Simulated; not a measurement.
# Li2SnF4: one candidate of a structure search

The task: take a trial cell of Li2SnF4 to zero force and stress.

Method: DFT PBE, scalar-relativistic, plane waves, PAW.

### 1 The starting structure

Symmetry: P3m1, No. 156, trigonal system. Conventional cell: a = 3.170 Å, b = 3.170 Å, c = 10.353 Å, α = 90.00°, β = 90.00°, γ = 120.00°. Li (site symmetry 3m) has 4 F at 1.94 Å as nearest neighbours. Sn (site symmetry 3m) is surrounded by 4 F at 1.94 Å. F (site symmetry 3m) is surrounded by 3 Li at 1.94 Å and 1 Sn at 1.94 Å. Around F (site symmetry 3m) lie 1 Li at 1.94 Å. Around F (site symmetry 3m) lie 4 Li at 1.94 Å. F (site symmetry 3m) is surrounded by 3 Sn at 1.94 Å.

Coordinates:

```cif
data_structure
_symmetry_space_group_name_H-M 'P3m1'
_symmetry_Int_Tables_number 156
_cell_length_a 3.1699
_cell_length_b 3.1699
_cell_length_c 10.3530
_cell_angle_alpha 90.000
_cell_angle_beta 90.000
_cell_angle_gamma 120.000
_cell_volume 90.09
loop_
_atom_site_label
_atom_site_type_symbol
_atom_site_symmetry_multiplicity
_atom_site_Wyckoff_symbol
_atom_site_fract_x
_atom_site_fract_y
_atom_site_fract_z
_atom_site_occupancy
Li1 Li 1 b 0.33333 0.66667 0.50000 1
Li2 Li 1 c 0.66667 0.33333 0.25000 1
Sn1 Sn 1 b 0.33333 0.66667 0.00000 1
F1 F 1 b 0.33333 0.66667 0.18750 1
F2 F 1 b 0.33333 0.66667 0.68750 1
F3 F 1 c 0.66667 0.33333 0.43750 1
F4 F 1 c 0.66667 0.33333 0.93750 1
```

The cell is invented: ordered mixture with vacancies on the cation sites of wurtzite (P3m1, No. 156). Its size is a rough estimate.

### 2 A first look at the guess

input.yaml

```yaml
crystal:
  lattice:
    - [3.16993464, 0.0, 0.0]
    - [-1.58496732, 2.74524393, 0.0]
    - [0.0, 0.0, 10.35300654]
  atoms:
    - { symbol: Li, position: [0.33333333, 0.66666667, 0.5] }
    - { symbol: Li, position: [0.66666667, 0.33333333, 0.25] }
    - { symbol: Sn, position: [0.33333333, 0.66666667, 0.0] }
    - { symbol: F, position: [0.33333333, 0.66666667, 0.1875] }
    - { symbol: F, position: [0.33333333, 0.66666667, 0.6875] }
    - { symbol: F, position: [0.66666667, 0.33333333, 0.4375] }
    - { symbol: F, position: [0.66666667, 0.33333333, 0.9375] }
basis:
  ecutwfc: 420
kpoints:
  mp_grid: { grid: [6, 6, 2] }
hamiltonian:
  xc: pbe
scf:
  occupations: { method: gaussian, width: 0.1 }
  lower_state_search: "off"
output:
  forces: true
  stress: true
  eigenvalues: true
```

Started as:

```
dft run input.yaml --threads 1 --pin off --max-ram 2560MiB --backend cpu --events-out ev --progress --plain --runs-dir out
```

The program printed, cut to the lines that bear on the results:

```text
Warning: RAYON_NUM_THREADS=1 ignored (pool sized by the plan → 1); use --threads N
[...]
Pseudopotentials: kind: paw
Pseudopotential: Li, paw, valence charge 3, recommended cutoff 420 eV (normal), Li.paw
Pseudopotential: Sn, paw, valence charge 14, recommended cutoff 420 eV (normal), Sn.paw
Pseudopotential: F, paw, valence charge 7, recommended cutoff 420 eV (normal), F.paw
Functional definition: PBE
[...]
Crystal: 7 atoms, lattice volume = 90.094 Å³
Basis set: ecut = 420 eV, 1763 PW (Γ), exchange–correlation on 48×48×144 points (8 copies of the dense FFT grid, shifted against one another)
Bands: 31, of which v1, the nominal top of the filled ones, is band 24 counted from 1 (23 counted from 0)
Symmetry: 6 space group operations
[...]
Free energy (F): -9666.664746 eV
[...]
E sigma→0 (E₀):  -9666.656200 eV
Entropy (-TS):   -0.017093 eV (-2.442 meV/atom)
Fermi energy:    5.450637 eV
[...]
--- Forces (eV/Å), atoms counted from 1 ---
  atom   1  Li     0.00000000     0.00000000     1.48685196
  atom   2  Li     0.00000000    -0.00000000     1.49692054
  atom   3  Sn     0.00000000    -0.00000000    -0.72151911
  atom   4  F      0.00000000    -0.00000000     5.27405989
  atom   5  F      0.00000000    -0.00000000     0.44080887
  atom   6  F     -0.00000000     0.00000000    -1.48456964
  atom   7  F     -0.00000000     0.00000000    -6.49236409
[...]
--- Stress (GPa, compression-positive) ---
       32.013731       0.000000       0.000000
        0.000000      32.013731      -0.000000
        0.000000      -0.000000      16.277364
  P = ⅓ Tr σ = 26.7683 GPa (267.683 kbar)
--- Band table (eV; the first three rows and the last of 14) ---
[...]
```

Run time: 5.7 s. Hardware: 1 thread of Intel Xeon at 2.70GHz, shared host; peak memory 0.35 GiB.

Read-out: pressure 26.8 GPa, largest force 6.49 eV/Å, gap on this mesh none (metal). A guess like this is first relaxed loosely on the coarse mesh.

### 3 Coarse relaxation

input.yaml: that of step 2 with these lines changed.

```diff
@@ -26 +26,6 @@
   eigenvalues: true
+relax:
+  adjacent_minimum: "off"
+  f_tol: 0.04
+  max_steps: 70
+  cell: { stress_tol: 0.4 }
```

Started as:

```
dft run input.yaml --threads 1 --pin off --max-ram 2560MiB --backend cpu --events-out ev --progress --plain --runs-dir out
```

The program printed:

```text
Warning: RAYON_NUM_THREADS=1 ignored (pool sized by the plan → 1); use --threads N
Engine: dft, x86_64-unknown-linux-gnu
[... 5 set-up lines as earlier in the session ...]
  parameter kappa = 0.804
  parameter beta = 0.06672455060314922
  exchange = pbe_x(kappa = kappa, mu = beta*pi^2/3)
  correlation = pbe_c(beta = beta)
Crystal: 7 atoms, lattice volume = 90.094 Å³
Basis set: ecut = 420 eV, 1763 PW (Γ), exchange–correlation on 48×48×144 points (8 copies of the dense FFT grid, shifted against one another)
Bands: 31, of which v1, the nominal top of the filled ones, is band 24 counted from 1 (23 counted from 0)
[... 1 set-up line as earlier in the session ...]
Space group: P3m1 (ITA 156), of the structure as read, at distance tolerance 4.5e-5 Å
k-points: 14 of 72 (time reversal used)
Non-local potential: Li, projectors of the file, l = 0: 3, l = 1: 2, l = 2: 1
Non-local potential: Sn, projectors of the file, l = 0: 2, l = 1: 2, l = 2: 2, l = 3: 2
Non-local potential: F, projectors of the file, l = 0: 2, l = 1: 2, l = 2: 1
PAW form: soft (Blöchl's): semilocal exchange-correlation on the pseudo side does not see the compensation charge
PAW one-centre angular grid: Li, 110 points (default); XC on 64 Gauss nodes
PAW one-centre angular grid: Sn, 590 points (default); XC on 64 Gauss nodes
PAW one-centre angular grid: F, 110 points (default); XC on 64 Gauss nodes
Initial density: superposition of atomic densities (neutral atoms: chi_scale 0, normalization atom), corrected by the library's trained network
Initial wavefunctions: pseudopotential atomic-orbital guess
Functional: x = pbe(κ = 0.804, μ = 0.2195149727645171), c = pbe(β = 0.06672455060314922)
SCF iter   1: F=—  HF=-9666.895441 eV  |F-HF|=—  |Δ(HF+E_count)|=         —  Δρ=2.66e-2  dr2=1.98e0  ethr=1.77e-3  ⟨swp⟩=6.7  Hψ=2251  notcnv=0  defer=4
preconditioner: auto → LDOS  [insulator: Δε(μ)=0.608 eV  Ē_g=18.358 eV  σ=0.100 eV  W_gap=0.66  n_scr=26 (ndim 8)  ℏωp=25.4 eV  f_vac=0.160  D(μ)=0.88/eV (n_scr^D=4)  ε∞_Penn≈2.9  β→1.0]
SCF iter   2: F=—  HF=-9670.119130 eV  |F-HF|=—  |Δ(HF+E_count)|=    3.22e0  Δρ=1.94e-1  dr2=8.94e1  ethr=1.77e-3  ⟨swp⟩=3.0  Hψ=872  notcnv=0  defer=32  recentre
SCF iter   3: F=—  HF=-9666.817280 eV  |F-HF|=—  |Δ(HF+E_count)|=    3.30e0  Δρ=2.06e-2  dr2=1.23e0  ethr=1.77e-3  ⟨swp⟩=2.9  Hψ=846  notcnv=0  defer=12
SCF iter   4: F=—  HF=-9666.706667 eV  |F-HF|=—  |Δ(HF+E_count)|=   1.11e-1  Δρ=1.46e-2  dr2=6.23e-1  ethr=1.77e-3  ⟨swp⟩=1.5  Hψ=553  notcnv=0  defer=21
SCF iter   5: F=—  HF=-9666.670815 eV  |F-HF|=—  |Δ(HF+E_count)|=   3.59e-2  Δρ=4.83e-3  dr2=6.96e-2  ethr=1.30e-3  ⟨swp⟩=1.4  Hψ=473  notcnv=0  defer=25
SCF iter   6: F=—  HF=-9666.666383 eV  |F-HF|=—  |Δ(HF+E_count)|=   4.43e-3  Δρ=2.69e-3  dr2=5.04e-3  ethr=1.45e-4  ⟨swp⟩=1.0  Hψ=485  notcnv=0  defer=28
SCF iter   7: F=—  HF=-9666.666295 eV  |F-HF|=—  |Δ(HF+E_count)|=   8.76e-5  Δρ=3.03e-3  dr2=2.24e-2  ethr=1.05e-5  ⟨swp⟩=2.0  Hψ=566  notcnv=0  defer=28
SCF iter   8: F=—  HF=-9666.665253 eV  |F-HF|=—  |Δ(HF+E_count)|=   1.04e-3  Δρ=8.65e-4  dr2=1.87e-3  ethr=1.05e-5  ⟨swp⟩=1.0  Hψ=406  notcnv=0  defer=28
SCF iter   9: F=—  HF=-9666.665187 eV  |F-HF|=—  |Δ(HF+E_count)|=   6.63e-5  Δρ=1.99e-4  dr2=4.70e-5  ethr=3.89e-6  ⟨swp⟩=1.1  Hψ=469  notcnv=0  defer=26
SCF iter  10: F=—  HF=-9666.664746 eV  |F-HF|=—  |Δ(HF+E_count)|=   4.41e-4  Δρ=8.15e-5  dr2=9.63e-6  ethr=9.79e-8  ⟨swp⟩=2.1  Hψ=643  notcnv=0  defer=26
SCF iter  11: F=—  HF=-9666.664746 eV  |F-HF|=—  |Δ(HF+E_count)|=   4.73e-7  Δρ=5.55e-5  dr2=5.78e-6  ethr=2.01e-8  ⟨swp⟩=1.9  Hψ=544  notcnv=0  defer=26
SCF iter  12: F=—  HF=-9666.664746 eV  |F-HF|=—  |Δ(HF+E_count)|=   1.02e-7  Δρ=4.45e-5  dr2=5.35e-6  ethr=1.20e-8  ⟨swp⟩=1.0  Hψ=408  notcnv=0  defer=26
SCF iter  13: F=-9666.664746 eV  HF=-9666.664746 eV  |F-HF|=3.65e-8  |Δ(HF+E_count)|=   1.65e-7  Δρ=6.28e-6  dr2=5.09e-8  ethr=2.08e-10  ⟨swp⟩=11.4  Hψ=1989  notcnv=0
SCF 1 converged in 13 iterations: F = -9666.664746 eV  dr2 = 5.09e-8
relax step   1: F+E_penalty+E_count = -9666.66474618 eV  Δ(F+E_penalty+E_count) = +0.000e0 eV  max|allowed force component| = 6.492e0 eV/Å  Δτ_max = 0.0000 Å  P = +26.768 GPa  Ω = 90.094 Å³  (13 SCF iters, dr2 threshold 1.00e-7 eV, accepted)
[... from here on, the SCF cycles and remarks between the steps are left out ...]
relax step   2: F+E_penalty+E_count = -9668.99172221 eV  Δ(F+E_penalty+E_count) = -2.327e0 eV  max|allowed force component| = 4.151e0 eV/Å  Δτ_max = 0.1946 Å  P = +12.701 GPa  Ω = 95.231 Å³  energy of the carried Pulay correction = -1.785e-2 eV  (10 SCF iters, dr2 threshold 7.00e-7 eV, accepted)
relax step   3: F+E_penalty+E_count = -9670.05780651 eV  Δ(F+E_penalty+E_count) = -1.066e0 eV  max|allowed force component| = 2.235e0 eV/Å  Δτ_max = 0.1946 Å  P = +5.140 GPa  Ω = 98.037 Å³  energy of the carried Pulay correction = -2.719e-2 eV  (12 SCF iters, dr2 threshold 7.00e-7 eV, accepted)
relax step   4: F+E_penalty+E_count = -9670.55675688 eV  Δ(F+E_penalty+E_count) = -4.990e-1 eV  max|allowed force component| = 1.010e0 eV/Å  Δτ_max = 0.1947 Å  P = +1.322 GPa  Ω = 98.866 Å³  energy of the carried Pulay correction = -2.990e-2 eV  (10 SCF iters, dr2 threshold 7.00e-7 eV, accepted)
relax step   5: F+E_penalty+E_count = -9671.10435340 eV  Δ(F+E_penalty+E_count) = -5.476e-1 eV  max|allowed force component| = 2.381e0 eV/Å  Δτ_max = 0.1749 Å  P = -0.055 GPa  Ω = 100.151 Å³  energy of the carried Pulay correction = -3.405e-2 eV  (10 SCF iters, dr2 threshold 7.00e-7 eV, accepted)
relax step   6: F+E_penalty+E_count = -9671.76417454 eV  Δ(F+E_penalty+E_count) = -6.598e-1 eV  max|allowed force component| = 2.156e0 eV/Å  Δτ_max = 0.1960 Å  P = +0.317 GPa  Ω = 100.769 Å³  energy of the carried Pulay correction = -3.603e-2 eV  (9 SCF iters, dr2 threshold 7.00e-7 eV, accepted)
relax step   7: F+E_penalty+E_count = -9671.77379067 eV  Δ(F+E_penalty+E_count) = -9.616e-3 eV  max|allowed force component| = 2.610e0 eV/Å  Δτ_max = 0.1948 Å  P = +3.191 GPa  Ω = 103.067 Å³  energy of the carried Pulay correction = -4.327e-2 eV  (9 SCF iters, dr2 threshold 7.00e-7 eV, accepted)
relax step   8: F+E_penalty+E_count = -9672.04069531 eV  Δ(F+E_penalty+E_count) = -2.669e-1 eV  max|allowed force component| = 5.887e-1 eV/Å  Δτ_max = 0.2000 Å  P = +0.762 GPa  Ω = 103.074 Å³  energy of the carried Pulay correction = -4.329e-2 eV  (8 SCF iters, dr2 threshold 7.00e-7 eV, accepted)
relax step   9: F+E_penalty+E_count = -9672.07421081 eV  Δ(F+E_penalty+E_count) = -3.352e-2 eV  max|allowed force component| = 3.294e-1 eV/Å  Δτ_max = 0.0615 Å  P = +0.055 GPa  Ω = 103.208 Å³  energy of the carried Pulay correction = -4.370e-2 eV  (7 SCF iters, dr2 threshold 7.00e-7 eV, accepted)
relax step  10: F+E_penalty+E_count = -9672.08225950 eV  Δ(F+E_penalty+E_count) = -8.049e-3 eV  max|allowed force component| = 2.647e-1 eV/Å  Δτ_max = 0.0374 Å  P = -0.095 GPa  Ω = 103.154 Å³  energy of the carried Pulay correction = -4.354e-2 eV  (6 SCF iters, dr2 threshold 7.00e-7 eV, accepted)
relax step  11: F+E_penalty+E_count = -9672.08493841 eV  Δ(F+E_penalty+E_count) = -2.679e-3 eV  max|allowed force component| = 1.707e-1 eV/Å  Δτ_max = 0.0431 Å  P = +0.300 GPa  Ω = 103.242 Å³  energy of the carried Pulay correction = -4.381e-2 eV  (6 SCF iters, dr2 threshold 7.00e-7 eV, accepted)
relax step  12: F+E_penalty+E_count = -9672.08734880 eV  Δ(F+E_penalty+E_count) = -2.410e-3 eV  max|allowed force component| = 1.056e-2 eV/Å  Δτ_max = 0.0213 Å  P = -0.045 GPa  Ω = 103.272 Å³  energy of the carried Pulay correction = -4.391e-2 eV  (6 SCF iters, dr2 threshold 7.00e-7 eV, accepted)
relax step  13: F+E_penalty+E_count = -9672.39428854 eV  Δ(F+E_penalty+E_count) = -3.069e-1 eV  max|allowed force component| = 3.333e-2 eV/Å  Δτ_max = 0.0000 Å  P = +3.828 GPa  Ω = 103.272 Å³  stress off target by 5.42e0 GPa  SCF on the basis re-selected at this cell (its energy is not comparable with the rows above)  (8 SCF iters)
relax step  14: F+E_penalty+E_count = -9672.52813190 eV  Δ(F+E_penalty+E_count) = -1.338e-1 eV  max|allowed force component| = 5.653e-2 eV/Å  Δτ_max = 0.0798 Å  P = +1.217 GPa  Ω = 111.280 Å³  energy of the carried Pulay correction = -3.508e-2 eV  (8 SCF iters, dr2 threshold 7.00e-7 eV, accepted)
relax step  15: F+E_penalty+E_count = -9672.54536172 eV  Δ(F+E_penalty+E_count) = -1.723e-2 eV  max|allowed force component| = 1.197e-1 eV/Å  Δτ_max = 0.0834 Å  P = -0.204 GPa  Ω = 115.066 Å³  energy of the carried Pulay correction = -6.025e-2 eV  (7 SCF iters, dr2 threshold 7.00e-7 eV, accepted)
relax step  16: F+E_penalty+E_count = -9672.54446663 eV  Δ(F+E_penalty+E_count) = +8.951e-4 eV  max|allowed force component| = 4.324e-2 eV/Å  Δτ_max = 0.0487 Å  P = -0.277 GPa  Ω = 115.773 Å³  energy of the carried Pulay correction = -6.527e-2 eV  (7 SCF iters, dr2 threshold 7.00e-7 eV, accepted)
relax step  17: F+E_penalty+E_count = -9672.55075853 eV  Δ(F+E_penalty+E_count) = -6.292e-3 eV  max|allowed force component| = 5.140e-2 eV/Å  Δτ_max = 0.0382 Å  P = -0.010 GPa  Ω = 115.110 Å³  energy of the carried Pulay correction = -6.057e-2 eV  (7 SCF iters, dr2 threshold 1.17e-7 eV, accepted)
relax step  18: F+E_penalty+E_count = -9672.55202606 eV  Δ(F+E_penalty+E_count) = -1.268e-3 eV  max|allowed force component| = 4.457e-2 eV/Å  Δτ_max = 0.0193 Å  P = +0.038 GPa  Ω = 114.961 Å³  energy of the carried Pulay correction = -5.952e-2 eV  (7 SCF iters, dr2 threshold 1.65e-7 eV, accepted)
relax step  19: F+E_penalty+E_count = -9672.55112351 eV  Δ(F+E_penalty+E_count) = +9.026e-4 eV  max|allowed force component| = 2.711e-2 eV/Å  Δτ_max = 0.0060 Å  P = -0.021 GPa  Ω = 115.119 Å³  energy of the carried Pulay correction = -6.065e-2 eV  (5 SCF iters, dr2 threshold 1.24e-7 eV, accepted)
relax step  20: F+E_penalty+E_count = -9672.64677514 eV  Δ(F+E_penalty+E_count) = -9.565e-2 eV  max|allowed force component| = 3.329e-2 eV/Å  Δτ_max = 0.0000 Å  P = +0.604 GPa  Ω = 115.119 Å³  stress off target by 1.05e0 GPa  SCF on the basis re-selected at this cell (its energy is not comparable with the rows above)  (7 SCF iters)
relax step  21: F+E_penalty+E_count = -9672.65671378 eV  Δ(F+E_penalty+E_count) = -9.939e-3 eV  max|allowed force component| = 2.227e-2 eV/Å  Δτ_max = 0.0802 Å  P = +0.341 GPa  Ω = 116.611 Å³  energy of the carried Pulay correction = -4.632e-3 eV  (7 SCF iters, dr2 threshold 7.00e-7 eV, accepted)
relax step  22: F+E_penalty+E_count = -9672.63757704 eV  Δ(F+E_penalty+E_count) = +1.914e-2 eV  max|allowed force component| = 5.459e-1 eV/Å  Δτ_max = 0.1021 Å  P = -0.545 GPa  Ω = 119.132 Å³  energy of the carried Pulay correction = -1.341e-2 eV  (8 SCF iters, dr2 threshold 4.53e-7 eV, rejected (line search))
relax step  23: F+E_penalty+E_count = -9672.65407867 eV  Δ(F+E_penalty+E_count) = +2.635e-3 eV  max|allowed force component| = 4.611e-2 eV/Å  Δτ_max = 0.0503 Å  P = +0.079 GPa  Ω = 118.219 Å³  energy of the carried Pulay correction = -1.007e-2 eV  (9 SCF iters, accepted)
relax step  24: F+E_penalty+E_count = -9672.65348502 eV  Δ(F+E_penalty+E_count) = +5.936e-4 eV  max|allowed force component| = 3.083e-2 eV/Å  Δτ_max = 0.0135 Å  P = -0.068 GPa  Ω = 118.385 Å³  energy of the carried Pulay correction = -1.068e-2 eV  (6 SCF iters, dr2 threshold 1.33e-7 eV, accepted)
relax step  25: F+E_penalty+E_count = -9672.66835573 eV  Δ(F+E_penalty+E_count) = -1.487e-2 eV  max|allowed force component| = 3.235e-2 eV/Å  Δτ_max = 0.0000 Å  P = +0.015 GPa  Ω = 118.385 Å³  stress off target by 1.95e-1 GPa  SCF on the basis re-selected at this cell (its energy is not comparable with the rows above)  (5 SCF iters)
basis re-selected at this cell: Δ(F+E_penalty+E_count) = -1.487e-2 eV, ΔP = +0.083 GPa vs the last step (what re-selecting the basis moved, of the pressure what is left beyond the Pulay correction that the steps carried, after the strain that the cell walked since its last selection, with what the two solves' SCF thresholds leave and, on support functions, any second-order correction that the steps lacked; it is no measure of the basis error at this ecutwfc). This SCF's stress stands 1.95e-1 GPa from its target on what of the cell is left free (relax.cell.stress_tol is 4.00e-1 GPa) and its largest allowed force component is 3.24e-2 eV/Å (relax.f_tol is 4.00e-2 eV/Å): within both
SCF converged after 5 iterations
Free energy (F): -9672.668356 eV
Harris-Foulkes:  -9672.668356 eV  (|F-HF|=1.46e-9)
Internal energy: -9672.668356 eV  (E = F + TS)
E sigma→0 (E₀):  -9672.668356 eV
Fermi energy:    2.182598 eV
--- Per-component energies (eV) ---
  E_band       = -567.266505
  E_kinetic    = 1054.192970
  E_local      = -4658.457651  (includes V_loc(G=0)·N_el)
  E_nonlocal   = 194.238395
  E_hartree    = 2007.996783
  E_xc         = -724.533215
  E_vxc        = -533.762329  (∫ρ·V_xc dr)
  E_paw        = -4977.014949  (= ΣΔE_a)
  E_vpaw       = -639.479840  (= ΣTr[D̂ρ^β])
  E_aug_tail   = 0.008271  (compensation charges beyond the density's cutoff)
  E_ewald      = -2569.098960
  E_smearing   = -0.000000  (= −TS)
  E_closure    = 0.000000  (closes the sum)
  Σ components = -9672.668356   (vs F -9672.668356, Δ=0.00e0)
--- Forces (eV/Å), atoms counted from 1 ---
  atom   1  Li     0.00000000    -0.00000000     0.01886827
  atom   2  Li     0.00000000     0.00000000     0.01222850
  atom   3  Sn     0.00000000     0.00000000    -0.03234166
  atom   4  F      0.00000000     0.00000000     0.00984990
  atom   5  F      0.00000000     0.00000000    -0.00310245
  atom   6  F     -0.00000000    -0.00000000    -0.01653678
  atom   7  F      0.00000000    -0.00000000     0.01110996
  max |Σ_I F_I| component: 7.57e-5 eV/Å
--- Stress (GPa, compression-positive) ---
        0.119436       0.000000      -0.000000
        0.000000       0.119436       0.000000
       -0.000000       0.000000      -0.194860
  P = ⅓ Tr σ = 0.0147 GPa (0.147 kbar)
--- Band table (eV; the first three rows and the last of 14) ---
  k-point 0: bands = ["-41.8241", "-41.5016", "-22.6827", "-20.9889", "-19.5982", "-19.5982", "-19.3610", "-19.3610", "-18.9961", "-18.6523", "-18.3668", "-4.8542", "-4.3228", "-4.3228", "-3.8125", "-1.6283", "-1.2867", "-1.2867", "-0.5341", "-0.5341", "-0.3501", "0.0832", "0.1873", "0.1873", "5.2413", "7.0683", "7.0683", "7.2792", "10.0672", "10.8207", "12.5155"]
[... 3 lines left out ...]
--- Relaxed structure (22 steps of the walk, 21 accepted, 3 SCFs on fresh bases) ---
  F+E_penalty+E_count = -9672.66835573 eV   max|allowed force component| = 3.235e-2 eV/Å   (the final SCF, on the basis selected at the relaxed cell)
  cell:  # Å, volume = 118.3845 Å³
    - [3.8763342072012943, 2.6142035396585363e-17, 1.1915682243488259e-17]
    - [-1.9381671036006471, 3.3570038969949327, -5.957841121744111e-18]
    - [3.891661820461693e-17, 8.65644726310717e-32, 9.097494763600498]
  atoms:
    - { symbol: Li, position: [0.3333333333333334, 0.6666666666666667, 0.4905698388894381] }
    - { symbol: Li, position: [0.6666666666666665, 0.33333333333333337, 0.2804805505213982] }
    - { symbol: Sn, position: [0.3333333333333334, 0.6666666666666667, -0.07746778632807015] }
    - { symbol: F, position: [0.3333333333333335, 0.6666666666666667, 0.24549016825753756] }
    - { symbol: F, position: [0.3333333333333334, 0.6666666666666667, 0.7032796800129516] }
    - { symbol: F, position: [0.6666666666666665, 0.33333333333333337, 0.4705552964054187] }
    - { symbol: F, position: [0.6666666666666665, 0.33333333333333337, 0.8870922522413265] }
```

Run time: 2.9 min. Hardware: 1 thread of Intel Xeon at 2.70GHz, shared host; peak memory 0.39 GiB.

Relaxation path:

```csv
step,energy from step 1 (eV/cell),largest force component (eV/Å),pressure (GPa),volume (Å³)
1,0.0000,6.4924,26.77,90.09
2,-2.3270,4.1506,12.70,95.23
3,-3.3931,2.2347,5.14,98.04
4,-3.8920,1.0098,1.32,98.87
5,-4.4396,2.3811,-0.05,100.15
6,-5.0994,2.1559,0.32,100.77
7,-5.1090,2.6098,3.19,103.07
8,-5.3759,0.5887,0.76,103.07
9,-5.4095,0.3294,0.05,103.21
10,-5.4175,0.2647,-0.09,103.15
11,-5.4202,0.1707,0.30,103.24
12,-5.4226,0.0106,-0.04,103.27
13,-5.7295,0.0333,3.83,103.27
14,-5.8634,0.0565,1.22,111.28
15,-5.8806,0.1197,-0.20,115.07
16,-5.8797,0.0432,-0.28,115.77
17,-5.8860,0.0514,-0.01,115.11
18,-5.8873,0.0446,0.04,114.96
19,-5.8864,0.0271,-0.02,115.12
20,-5.9820,0.0333,0.60,115.12
21,-5.9920,0.0223,0.34,116.61
22,-5.9728,0.5459,-0.55,119.13
23,-5.9893,0.0461,0.08,118.22
24,-5.9887,0.0308,-0.07,118.38
25,-6.0036,0.0324,0.01,118.38
```

Step 1 is the start. Steps 13, 20, 25 each repeat the geometry before them on a plane-wave basis chosen anew, so the energy can jump there without any move. Step 22 was tried and not accepted.

|  | before | after | change |
| --- | --- | --- | --- |
| a (Å) | 3.170 | 3.876 | +22.3 % |
| b (Å) | 3.170 | 3.876 | +22.3 % |
| c (Å) | 10.353 | 9.097 | -12.1 % |
| volume (Å³/atom) | 12.87 | 16.91 | +31.4 % |
| shortest distance (Å) | 1.941 | 1.729 | -10.9 % |
| space group (0.01 Å) | P3m1 | P3m1 | same |

The run keeps the 6 symmetry operations of the start, so it could not have lowered the symmetry.

[end of part 1 of 3]
